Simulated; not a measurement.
# GeTe (SMILES [Ge][Te]): levels of theory compared

Aim: a comparison of 4 runs (PBE/STO-3G, wB97X/STO-3G, CCSDT(Q)/STO-3G, FCI/STO-3G) of GeTe. 

The calculation is run with an electronic-structure code.

73 further runs of the same task are left out: 41 that didn't finish, 32 set aside as unsound or not needed.

## (1) Starting point

The species is GeTe (2 atoms), meant as a singlet with charge 0. As SMILES, `[Ge][Te]`. The Te2–Ge1 distance was set to 2.925 Å, away from the relaxed value.

Bond lengths: Ge1–Te2 2.925 Å.

## (2) A single-point energy at PBE/STO-3G (run 1)

Contents of molecule.yaml:

```yaml
crystal:
  periodic: [false, false, false]
  atoms:
    - {symbol: Ge, position_ang: [0.000000, 0.000000, -0.585035]}
    - {symbol: Te, position_ang: [0.000000, 0.000000, 2.340165]}
basis:
  gaussian: {orbitals: STO-3G}
accuracy: high
hamiltonian: {xc: pbe}
```

The run is started by

```console
$ dft run molecule.yaml --threads 1 --pin off --max-ram 2610MiB --events-out events.jsonl --progress --plain --runs-dir runs
```

Output:

```text
Warning: RAYON_NUM_THREADS=1 ignored (pool sized by the plan → 1); use --threads N
Functional definition: PBE
  name "PBE"
  parameter kappa = 0.804
  parameter beta = 0.06672455060314922
  exchange = pbe_x(kappa = kappa, mu = beta*pi^2/3)
  correlation = pbe_c(beta = beta)
546 factors; integrals over basis functions are off by at most 5.3e-9 eV
mean field evaluation 1: about -233638.5174 eV, gradient 7.2e1 eV
mean field evaluation 2: about -233936.7740 eV, gradient 3.5e1 eV
mean field evaluation 4: about -234038.0658 eV, gradient 2.6e1 eV
mean field evaluation 8: about -234038.0651 eV, gradient 2.6e1 eV
mean field evaluation 16: about -234050.0284 eV, gradient 1.1e-1 eV
mean field evaluation 32: about -234050.0521 eV, gradient 9.7e-1 eV
mean field evaluation 64: about -234043.3628 eV, gradient 1.5e1 eV
mean field evaluation 96: about -234048.7811 eV, gradient 4.2e0 eV
mean field evaluation 128: about -234044.7808 eV, gradient 1.9e-1 eV
mean field evaluation 160: about -234050.0647 eV, gradient 1.2e-4 eV
mean field evaluation 192: about -234044.7834 eV, gradient 3.3e-3 eV
mean field evaluation 224: about -234050.0669 eV, gradient 2.2e-2 eV
mean field evaluation 256: about -234045.6299 eV, gradient 5.4e0 eV
mean field evaluation 288: about -234050.0677 eV, gradient 4.0e-2 eV
mean field evaluation 320: about -234037.1567 eV, gradient 6.6e1 eV
mean field -234050.07425068 eV, -8601.1815838743 hartree, gradient 2.2e-8 eV, S^2 0.000000; 13 other end points of the search recorded, 0 dependent functions left out
reference -234050.07425250 eV, -8601.1815839410 hartree; 42, 42 occupied and 3, 3 virtual orbitals, 546 factors
Total energy: -234050.07425250 eV, -8601.1815839410 hartree
```

Wall time 20 s (1 thread of Arm Neoverse V1, shared host); peak memory 0.1 GiB.

## (3) A single-point energy at wB97X/STO-3G (run 2)

Contents of input.yaml:

```yaml
crystal:
  periodic: [false, false, false]
  atoms:
    - {symbol: Ge, position_ang: [0.000000, 0.000000, -0.585035]}
    - {symbol: Te, position_ang: [0.000000, 0.000000, 2.340165]}
basis:
  gaussian:
    orbitals: STO-3G
hamiltonian:
  xc: {name: wB97X}
accuracy: high
```

The run is started by

```console
$ dft run input.yaml --threads 1 --pin off --max-ram 2610MiB --events-out events.jsonl --progress --plain --runs-dir runs
```

Output:

```text
Warning: RAYON_NUM_THREADS=1 ignored (pool sized by the plan → 1); use --threads N
Functional definition: wB97X
  name "wB97X"
  parameter omega = 0.3/bohr
  parameter cx = 0.157706
  parameter cx1 = 0.726479
  parameter cx2 = 1.04760
  parameter cx3 = -5.70635
  parameter cx4 = 13.2794
  parameter css1 = -4.33879
  parameter css2 = 18.2308
  parameter css3 = -31.7430
  parameter css4 = 17.2901
  parameter cos1 = 2.37031
  parameter cos2 = -11.3995
  parameter cos3 = 6.58405
  parameter cos4 = -3.78132
  exchange = spin_sum(e_x_unif_sr(omega)*poly(b97_u_x, 1 - cx, cx1, cx2, cx3, cx4)) + cx*exact_x_sr(omega)
      + exact_x_lr(omega)
  correlation = spin_sum(e_c_pw_same_spin*poly(b97_u_same, 1, css1, css2, css3, css4))
      + integral(e_c_pw_opposite_spin*poly(b97_u_opposite, 1, cos1, cos2, cos3, cos4))
546 factors; integrals over basis functions are off by at most 5.3e-9 eV
121 factors; integrals over basis functions are off by at most 2.2e-9 eV
mean field evaluation 1: about -234074.4945 eV, gradient 2.4e1 eV
mean field evaluation 2: about -234012.4405 eV, gradient 8.2e1 eV
mean field evaluation 4: about -234081.9689 eV, gradient 7.2e0 eV
mean field evaluation 8: about -234082.2954 eV, gradient 1.7e-1 eV
mean field evaluation 16: about -234082.2921 eV, gradient 1.8e-4 eV
mean field evaluation 32: about -234082.2921 eV, gradient 3.3e-7 eV
mean field -234082.29213385 eV, -8602.3655692428 hartree, gradient 5.4e-8 eV, S^2 0.000000; 2 other end points of the search recorded, 0 dependent functions left out
reference -234082.29213225 eV, -8602.3655691837 hartree; 42, 42 occupied and 3, 3 virtual orbitals, 546 factors
Total energy: -234082.29213225 eV, -8602.3655691837 hartree
```

It took 37 s on 1 thread of Arm Neoverse V1, shared host; peak memory 0.26 GiB.

Run 3 isn't shown in full; the table further down has it.

## (4) The energy at FCI/STO-3G (run 4)

molecule.yaml: that of step 2 with these lines changed.

```diff
@@ -6,4 +6,7 @@
 basis:
-  gaussian: {orbitals: STO-3G}
+  gaussian:
+    orbitals: STO-3G
+correlation:
+  method: fci
+  frozen_orbitals: {Ge: 9, Te: 18}
 accuracy: high
-hamiltonian: {xc: pbe}
```

The run is started by

```console
$ dft run molecule.yaml --threads 1 --pin off --max-ram 2610MiB --events-out events.jsonl --progress --plain --runs-dir runs
```

Output:

```text
Warning: RAYON_NUM_THREADS=1 ignored (pool sized by the plan → 1); use --threads N
Functional definition: HF
  name "HF"
  exchange = exact_x
  correlation = 0
546 factors; integrals over basis functions are off by at most 5.3e-9 eV
mean field evaluation 1: about -233977.4848 eV, gradient 2.3e1 eV
mean field evaluation 2: about -233977.5185 eV, gradient 2.3e1 eV
mean field evaluation 4: about -233984.3413 eV, gradient 4.5e0 eV
mean field evaluation 8: about -233984.5633 eV, gradient 5.6e-2 eV
mean field evaluation 16: about -233980.6991 eV, gradient 7.4e0 eV
mean field evaluation 32: about -233979.9563 eV, gradient 1.4e-5 eV
mean field evaluation 64: about -233979.9558 eV, gradient 4.9e-1 eV
mean field -233984.55698485 eV, -8598.7738687641 hartree, gradient 1.7e-8 eV, S^2 0.000000; 6 other end points of the search recorded, 0 dependent functions left out; unrestricted orbitals would lower it
mean field evaluation 96: about -233986.0470 eV, gradient 4.3e-2 eV
unrestricted determinant -233986.04706409 eV, -8598.8286281662 hartree, S^2 1.0200
27 core orbitals not correlated: weight in the atoms' cores, before any rotation towards them, 1.000 or more for the frozen orbitals, at most 0.000 for the correlated occupied ones
reference -233984.55698485 eV, -8598.7738687641 hartree; 15, 15 occupied and 3, 3 virtual orbitals, 546 factors
state -233987.83214866 eV, -8598.8942288140 hartree
Total energy: -233987.83214866 eV, -8598.8942288140 hartree
```

It took 3.9 s on 1 thread of Arm Neoverse V1, shared host; peak memory 0.12 GiB.

## (5) All runs side by side

```
run            level  frozen core orbitals   energy (Eh)  wall time
  1       PBE/STO-3G                     –  -8601.181584       20 s
  2     wB97X/STO-3G                     –  -8602.365569       37 s
  3  CCSDT(Q)/STO-3G                    27  -8598.908348      3.6 s
  4       FCI/STO-3G                    27  -8598.894229      3.9 s
```

## (6) Results

| quantity | value |
| --- | --- |
| run 4: total energy | -8598.89423 Eh |
| run 4: correlation energy (27 core orbitals frozen) | -120.4 mEh |

Against full CI in this basis: CCSDT(Q) -14.1 mEh. Totals of different functionals can't be ranked against each other. In run 3 the log says that unrestricted orbitals would lower the reference, so the values rest on an unstable closed-shell determinant (other closed-shell runs at this shape may share the fault). In runs 1, 2, 3, 4 the basis is minimal, so the values are rough. In runs 1, 2, 3, 4 relativity is left out where basis or elements ask for it. All runs together took 65 s, the longest 37 s.
